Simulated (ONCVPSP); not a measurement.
# Pseudopotential generation for As: ONCV, PBE

Do these settings give a usable potential? It is generated, then checked for transferability, scattering, ghosts and hardness.

Program: ONCVPSP 4.0.1. Reference atom: PBE, scalar-relativistic, spherical and spin-unpolarised. All values are calculated.

### Step 1. The design

The settings as typed:

```
element                 : arsenic (As, Z = 33)
type                    : optimised norm-conserving Vanderbilt (ONCV)
frozen core             : [Ne] 3s2
valence charge          : 21
reference configuration : 3p6 3d10 4s2 4p1 (charge +2)
partial waves           : 4s: rc 1.25 bohr, ncon 3, nbas 6, qcut 6.6 1/bohr, 2 projectors, debl 3.4 Ha; 3p+4p: rc 0.95 bohr, ncon 3, nbas 8, qcut 13.7 1/bohr, 2 projectors; 3d: rc 0.65 bohr, ncon 4, nbas 9, qcut 21.3 1/bohr, 2 projectors, debl 3 Ha
local potential         : polynomial inside 0.45 bohr (lpopt 5, dvloc0 0 Ha)
core correction         : Teter function fitted to the true core (icmod 2), fcfact 0.35
```

The outer shells as boxes (Hund's rule for the drawing; the calculation is spin-unpolarised):

```
[Ne] core
3s [↑↓]
3p [↑↓][↑↓][↑↓]
3d [↑↓][↑↓][↑↓][↑↓][↑↓]
4s [↑↓]
4p [↑ ][  ][  ]
```

### Step 2. Generation

Input file As.dat:

```
# ATOM AND REFERENCE CONFIGURATION
# atsym  z   nc   nv     iexc    psfile
  As 33.00    4    4        4      upf
#
#   n    l    f
    1    0    2.00
    2    0    2.00
    2    1    6.00
    3    0    2.00
    3    1    6.00
    3    2   10.00
    4    0    2.00
    4    1    1.00
#
# PSEUDOPOTENTIAL AND OPTIMIZATION
# lmax
    2
#
#   l,   rc,      ep,       ncon, nbas, qcut
    0    1.25    0.00    3    6    6.60
    1    0.95    0.00    3    8   13.70
    2    0.65    0.00    4    9   21.30
#
# LOCAL POTENTIAL
# lloc, lpopt,  rc(5),   dvloc0
    4    5    0.45    0.00
#
# VANDERBILT-KLEINMAN-BYLANDER PROJECTORs
# l, nproj, debl
    0    2    3.40
    1    2    1.30
    2    2    3.00
#
# MODEL CORE CHARGE
# icmod, fcfact, rcfact
    2    0.35    0.70
#
# LOG DERIVATIVE ANALYSIS
# epsh1, epsh2, depsh
   -7.00    5.00    0.04
#
# OUTPUT GRID
# rlmax, drl
    6.00    0.01
#
# TEST CONFIGURATIONS
# ncnf
    4
# nvcnf
#   n    l    f
    4
    3    1    6.00
    3    2   10.00
    4    0    2.00
    4    1    3.00
#
    4
    3    1    6.00
    3    2   10.00
    4    0    2.00
    4    1    2.00
#
    4
    3    1    6.00
    3    2   10.00
    4    0    2.00
    4    1    0.00
#
    4
    3    1    6.00
    3    2   10.00
    4    0    1.00
    4    1    0.00
#
```

On the command line:

```sh
$ oncvpsp.x < As.dat > As.out
```

The output, As.out (without the consistency checks and plot data):

```text
ONCVPSP  (Optimized Norm-Conservinng Vanderbilt PSeudopotential)
scalar-relativistic version 4.0.1

#   n    l    f        energy (Ha)
    1    0    2.00    -4.3148243E+02
    2    0    2.00    -5.5426073E+01
    2    1    6.00    -4.8698131E+01
    3    0    2.00    -7.7784888E+00
    3    1    6.00    -5.6972878E+00
    3    2   10.00    -2.2761949E+00
    4    0    2.00    -1.2291827E+00
    4    1    1.00    -8.3306953E-01

Reference configufation results
  iterations    20
  all-electron total energy (Ha)   -2.25981179D+03

Begin loop to  construct optimized pseudo wave functions
and semi-local pseudopoentials for all angular momenta

   Wellstate for l =  0  n =  6
     eigenvalue =   2.1708
     asymptotic potential =   2.6708
     half-point radius =  2.7158

Calculating optimized projector #   1

 for l=   0

    Fraction of norm inside rc  0.173791
    Optimizing pswf for qcut=   6.61 a_B^-1,  ecut=  21.86 Ha
    Residual kinetic energy error=  5.26D-04 Ha

    Energy error per electron        Cutoff
         Ha          eV             Ha
         0.01000     0.27211        7.03
         0.00100     0.02721       19.30
         0.00010     0.00272       84.30

Calculating optimized projector #   2

 for l=   0

    Fraction of norm inside rc  0.049603
    Optimizing pswf for qcut=   6.61 a_B^-1,  ecut=  21.86 Ha
    Residual kinetic energy error=  3.37D-04 Ha

    Energy error per electron        Cutoff
         Ha          eV             Ha
         0.01000     0.27211       10.91
         0.00100     0.02721       15.15
         0.00010     0.00272       92.45
         0.00001     0.00027      116.55

Calculating optimized projector #   1

 for l=   1

    Fraction of norm inside rc  0.903279
    Optimizing pswf for qcut=  13.72 a_B^-1,  ecut=  94.10 Ha
    Residual kinetic energy error=  4.29D-07 Ha

    Energy error per electron        Cutoff
         Ha          eV             Ha
         0.01000     0.27211       52.26
         0.00100     0.02721       64.91
         0.00010     0.00272       75.31
         0.00001     0.00027       84.00

Calculating optimized projector #   2

 for l=   1

    Fraction of norm inside rc  0.040170
    Optimizing pswf for qcut=  13.72 a_B^-1,  ecut=  94.10 Ha
    Residual kinetic energy error=  7.14D-08 Ha

    Energy error per electron        Cutoff
         Ha          eV             Ha
         0.01000     0.27211       39.79
         0.00100     0.02721       54.46
         0.00010     0.00272       66.88
         0.00001     0.00027       77.46

   Wellstate for l =  2  n =  5
     eigenvalue =   0.7238
     asymptotic potential =   1.2238
     half-point radius =  3.4426

Calculating optimized projector #   1

 for l=   2

    Fraction of norm inside rc  0.560486
    Optimizing pswf for qcut=  21.28 a_B^-1,  ecut= 226.42 Ha
    Residual kinetic energy error=  6.44D-05 Ha

    Energy error per electron        Cutoff
         Ha          eV             Ha
         0.01000     0.27211      167.82
         0.00100     0.02721      196.37
         0.00010     0.00272      220.24
         0.00001     0.00027      659.64

Calculating optimized projector #   2

 for l=   2

    Fraction of norm inside rc  0.022687
    Optimizing pswf for qcut=  21.28 a_B^-1,  ecut= 226.42 Ha
    Residual kinetic energy error=  6.27D-06 Ha

    Energy error per electron        Cutoff
         Ha          eV             Ha
         0.01000     0.27211      125.07
         0.00100     0.02721      166.34
         0.00010     0.00272      197.26
         0.00001     0.00027      220.38

Construct Vanderbilt / Kleinmman-Bylander projectors

B matrix Hermiticity error, ll=   0
   1   2   -1.9440E-04

  Orthonormal projector coefficients  3.7072E+01  9.0288E+00

B matrix Hermiticity error, ll=   1
   1   2    8.4524E-04

  Orthonormal projector coefficients  2.5864E+01  2.8107E+00

B matrix Hermiticity error, ll=   2
   1   2   -3.7141E-04

  Orthonormal projector coefficients -1.7576E+01 -5.7849E+00

Model core correction analysis
  based on d2Exc/dn_idn_j

d2excae - all-electron derivatives

   -4.390401D-02   -3.639763D-02   -4.208648D-03   -2.639554D-03
   -3.639780D-02   -3.611553D-02   -6.908462D-03   -4.300723D-03
   -4.208197D-03   -6.907687D-03   -4.128712D-02   -3.785745D-02
   -2.639296D-03   -4.299936D-03   -3.785494D-02   -3.995960D-02

d2excps - pseudofunction derivatives with no core correction

   -4.833379D-02   -4.414238D-02   -3.612894D-03   -2.859816D-03
   -4.414251D-02   -4.243824D-02   -6.626713D-03   -4.795304D-03
   -3.612390D-03   -6.625846D-03   -4.167128D-02   -3.792028D-02
   -2.859553D-03   -4.794508D-03   -3.791792D-02   -4.011589D-02

rms 2nd derivative error    3.365228E-03

amplitude prefactor, scale prefactor
    3.2232    1.5139

d2excps - pseudofunction derivatives with core correction

   -4.615474D-02   -4.146337D-02   -3.595576D-03   -2.641529D-03
   -4.146355D-02   -3.920490D-02   -6.603223D-03   -4.542103D-03
   -3.595071D-03   -6.602355D-03   -4.167111D-02   -3.791818D-02
   -2.641264D-03   -4.541298D-03   -3.791582D-02   -4.009534D-02

rms 2nd derivative error    2.048803E-03

Pseudoatom total energy -262.977301

Diagnostic tests using Vanderbilt-Kleinman-Bylander pseudopotentials
  1 or more projectors used as specified by nproj input data

   l    rcore       rmatch      e in        delta e   norm test  slope test

   0   1.2543928   1.2924789  -1.2291827  -0.0000911   0.9999676   1.0003112
run_diag: lschvkbbe ERROR   2   1   0  60  2.17081727E+00  1.90373554E+00
   0   1.2543928   1.2924789   2.1708173  -0.2670817   0.0933878   0.1110024

   1   0.9526348   0.9815589  -5.6972878   0.0000036   1.0002785   1.0003018
   1   0.9526348   0.9815589  -0.8330695   0.0000376   1.0001432   1.0001089

   2   0.6535122   0.6733542  -2.2761949  -0.0000308   1.0002734   1.0002460
   2   0.6535122   0.6733542   0.7238051  -0.0001579   1.0006567   1.0006567

 Testing for bound ghosts
   n   l    E NL Schr. Eq   E Basis Diag.   E Cutoff

       0                       -7.374206    117.72  WARNING - GHOST(-)
   1   0       -1.229274       -1.204614    117.72

   2   1       -5.697284       -5.697247    334.75
   3   1       -0.833032       -0.516152    334.75

   3   2       -2.276226       -2.239114   1036.51

 Testing for highly-localized positive-energy ghosts
       l    <radius>/rc     E Basis Diag.   E Cutoff

       0        0.501182       12.320170    117.72  WARNING - GHOST(+)

Test configuration 0

   n   l     f        eae           eps        diff
   1   0  2.0000 -431.48242963
   2   0  2.0000  -55.42607330
   2   1  6.0000  -48.69813149
   3   0  2.0000   -7.77848885
   3   1  6.0000   -5.69728781   -5.69728419    3.63D-06
   3   2 10.0000   -2.27619489   -2.27622574   -3.08D-05
   4   0  2.0000   -1.22918273   -1.22927381   -9.11D-05
   4   1  1.0000   -0.83306953   -0.83303197    3.76D-05

    Total energies and differences
      AE_ref= -2.25981179D+03  AE_tst= -2.25981179D+03  dif=  0.00D+00
      PS_ref= -2.62977301D+02  PS_tst= -2.62977301D+02  dif= -2.84D-13
      PSP excitation error=  2.84D-13

Test configuration 1

   n   l     f        eae           eps        diff
   1   0  2.0000 -430.68474654
   2   0  2.0000  -54.63741766
   2   1  6.0000  -47.90834793
   3   0  2.0000   -6.99360286
   3   1  6.0000   -4.91255763   -4.91044013    2.12D-03
   3   2 10.0000   -1.49369658   -1.49140245    2.29D-03
   4   0  2.0000   -0.53265325   -0.53292706   -2.74D-04
   4   1  3.0000   -0.19091332   -0.19088668    2.66D-05

    Total energies and differences
      AE_ref= -2.25981179D+03  AE_tst= -2.26080651D+03  dif= -9.95D-01
      PS_ref= -2.62977301D+02  PS_tst= -2.63972104D+02  dif= -9.95D-01
      PSP excitation error=  8.76D-05

Test configuration 2

   n   l     f        eae           eps        diff
   1   0  2.0000 -431.04793338
   2   0  2.0000  -54.99773572
   2   1  6.0000  -48.26903610
   3   0  2.0000   -7.35274464
   3   1  6.0000   -5.27167127   -5.27044832    1.22D-03
   3   2 10.0000   -1.85213267   -1.85079718    1.34D-03
   4   0  2.0000   -0.85830378   -0.85852200   -2.18D-04
   4   1  2.0000   -0.49022998   -0.49020347    2.65D-05

    Total energies and differences
      AE_ref= -2.25981179D+03  AE_tst= -2.26047028D+03  dif= -6.58D-01
      PS_ref= -2.62977301D+02  PS_tst= -2.63635856D+02  dif= -6.59D-01
      PSP excitation error=  6.70D-05

Test configuration 3

   n   l     f        eae           eps        diff
   1   0  2.0000 -431.97662462
   2   0  2.0000  -55.91023323
   2   1  6.0000  -49.18349980
   3   0  2.0000   -8.25834629
   3   1  6.0000   -6.17686237   -6.17833443   -1.47D-03
   3   2 10.0000   -2.75313011   -2.75488649   -1.76D-03
   4   0  2.0000   -1.63281311   -1.63259208    2.21D-04

    Total energies and differences
      AE_ref= -2.25981179D+03  AE_tst= -2.25879371D+03  dif=  1.02D+00
      PS_ref= -2.62977301D+02  PS_tst= -2.61959149D+02  dif=  1.02D+00
      PSP excitation error= -7.10D-05

Test configuration 4

   n   l     f        eae           eps        diff
   1   0  2.0000 -432.57970645
   2   0  2.0000  -56.49755950
   2   1  6.0000  -49.77221425
   3   0  2.0000   -8.84111004
   3   1  6.0000   -6.75872934   -6.75274497    5.98D-03
   3   2 10.0000   -3.32949030   -3.32422801    5.26D-03
   4   0  1.0000   -2.09381070   -2.09336275    4.48D-04

    Total energies and differences
      AE_ref= -2.25981179D+03  AE_tst= -2.25693244D+03  dif=  2.88D+00
      PS_ref= -2.62977301D+02  PS_tst= -2.60097959D+02  dif=  2.88D+00
      PSP excitation error=  5.21D-06
```

Run time: 5.4 s. Hardware: 1 thread, shared host.

All-electron and pseudo partial waves u(r) = r·R(r), from the program's wave files:

```tsv
r (bohr)	3p AE	3p PS	4s AE	4s PS
0.062	-0.5560	0.0543	0.0201	0.0159
0.125	-0.7059	0.2098	0.2455	0.0326
0.188	-0.3063	0.4374	0.1710	0.0503
0.250	0.2504	0.6929	-0.0342	0.0691
0.312	0.7429	0.9388	-0.2303	0.0896
0.375	1.0967	1.1446	-0.3595	0.1123
0.438	1.2976	1.2835	-0.4066	0.1377
0.500	1.3736	1.3473	-0.3845	0.1660
0.562	1.3633	1.3443	-0.3132	0.1984
0.625	1.2954	1.2867	-0.2086	0.2361
0.688	1.1940	1.1918	-0.0868	0.2789
0.750	1.0787	1.0789	0.0390	0.3255
0.812	0.9592	0.9596	0.1629	0.3758
0.875	0.8407	0.8406	0.2819	0.4294
0.938	0.7296	0.7294	0.3906	0.4845
1.000	0.6297	0.6296	0.4859	0.5393
1.062	0.5402	0.5400	0.5687	0.5940
1.125	0.4598	0.4597	0.6402	0.6486
1.188	0.3897	0.3896	0.6992	0.7005
1.250	0.3299	0.3298	0.7460	0.7460
1.312	0.2785	0.2784	0.7823	0.7823
1.375	0.2338	0.2337	0.8094	0.8094
1.438	0.1958	0.1958	0.8276	0.8276
1.500	0.1641	0.1641	0.8379	0.8379
1.562	0.1374	0.1373	0.8413	0.8413
1.625	0.1145	0.1144	0.8388	0.8388
```

Densities times 4π (e/bohr³); a dash where the program caps the true core:

```tsv
r (bohr)	pseudo valence	true core	model core
0.062	6.038	–	500.9
0.188	85.23	–	293.4
0.312	166	108.3	96.42
0.438	133.6	26	14.3
0.562	78.85	13.47	0.5534
0.688	42.13	6.335	0.0067
0.812	21.59	2.684	0.002261
0.938	11.01	1.047	0.0004769
1.062	5.965	0.3995	2.821e-05
1.188	3.492	0.147	5.171e-05
1.312	2.271	0.05426	4.963e-08
1.438	1.583	0.01958	0
1.562	1.167	0.007154	0
```

### Step 3. The configuration tests of the same run

Energies count from the reference configuration 3p6 3d10 4s2 4p1; the error is all-electron less pseudo.

| valence configuration | charge | ΔE all-electron (eV) | error AE − PS (meV) |
| --- | --- | --- | --- |
| 3p6 3d10 4s2 4p3 | 0 | -27.068 | +2.4 |
| 3p6 3d10 4s2 4p2 | +1 | -17.918 | +1.8 |
| 3p6 3d10 4s2 4p0 | +3 | 27.703 | -1.9 |
| 3p6 3d10 4s1 4p0 | +4 | 78.351 | +0.1 |

### Step 4. Does it scatter like the atom?

Taken from the files of the generation run. The phase is arctan(r·R′/R) of the radial function R, unwrapped, with energies in Ha. A pole is an energy at which the radial function vanishes at the test radius. The pseudo phase is shifted by a multiple of π to meet the all-electron one at the reference energy. Levels narrower than the energy grid can be missing from the poles. The last column is the largest difference on the grid between −0.5 and +0.5 Ha.

| channel | radius (bohr) | reference (Ha) | poles AE | poles PS | window around the reference with phases within 0.05 rad (Ha) | largest difference near zero (rad) |
| --- | --- | --- | --- | --- | --- | --- |
| s | 1.27 | -1.23 | none | none | above -6.8 | 0.000 |
| p | 0.96 | -0.83 | -4.12 | -4.12 | the whole range | 0.000 |
| d | 0.66 | -2.28 | 4.51 | 4.51 | the whole range | 0.000 |

Phases (rad) along the scan:

```tsv
E (Ha)	s AE	s PS	d AE	d PS
-6.96	1.391	1.459	0.319	0.319
-6.32	1.318	1.337	0.138	0.138
-5.68	1.264	1.272	-0.068	-0.068
-5.04	1.209	1.214	-0.287	-0.287
-4.40	1.146	1.148	-0.499	-0.499
-3.76	1.063	1.064	-0.690	-0.690
-3.12	0.945	0.945	-0.851	-0.851
-2.48	0.762	0.762	-0.983	-0.983
-1.84	0.463	0.463	-1.091	-1.091
-1.20	0.005	0.005	-1.179	-1.179
-0.56	-0.496	-0.496	-1.252	-1.252
0.08	-0.859	-0.859	-1.313	-1.313
0.72	-1.080	-1.080	-1.365	-1.365
1.36	-1.218	-1.218	-1.410	-1.410
2.00	-1.311	-1.311	-1.449	-1.449
2.64	-1.377	-1.377	-1.484	-1.484
3.28	-1.427	-1.427	-1.516	-1.516
3.92	-1.467	-1.467	-1.545	-1.546
4.56	-1.500	-1.500	-1.573	-1.573
```

### Step 5. Convergence and ghost test

From the same output: the cutoffs (Ha) at which the residual kinetic energy of the hardest occupied pseudo-wave falls to 1 and 0.1 mHa per electron are 196 Ha and 220 Ha.

The program's own ghost test: GHOST(-) flagged for s at -200.7 eV; GHOST(+) flagged for s at 335.2 eV.

Cutoff (Ha) at which the first wave of each channel reaches a given error (Ha per electron):

```tsv
error	s	p	d
1.0e-02	7.0	52.3	167.8
3.2e-03	14.2	58.7	183.2
1.0e-03	19.3	64.9	196.4
3.2e-04	33.4	70.3	208.2
1.0e-04	84.3	75.3	220.2
3.2e-05	120.3	80.1	317.5
```

### Step 6. Results

| quantity | value |
| --- | --- |
| cutoffs for 1 and 0.1 mHa per electron, occupied waves | 196 Ha and 220 Ha |
| bound ghosts | s at -200.66 eV |
| GHOST(+) flags | s at 335 eV |
| largest test error (AE − PS) | +2.4 meV, for 3p6 3d10 4s2 4p3 |
| largest phase difference near zero energy, channels read | 0.000 rad |
| rms error of d²Exc/dn², without and with the model core | 3.37 and 2.05 mHa |

In words: It has a bound ghost (s), a state that the atom doesn't have, and that rules the file out. Close by lies the frozen 3s level (-211.7 eV). The worst unpolarised test, 3p6 3d10 4s2 4p3, is off by 2.4 meV on 27.1 eV; by total energies transferability rates as very good. Atomic tests can pass in spite of a ghost, since they solve only for the levels asked. By its cutoff, 196 Ha for the looser tolerance, it is very hard. At the looser tolerance the 3d wave is the slowest; 3p needs 65 Ha. Near zero energy the phases of the channels with partial waves agree within 0.001 rad. The program also flags highly localised states, GHOST(+) (s). All of this concerns the isolated atom, not yet a solid.
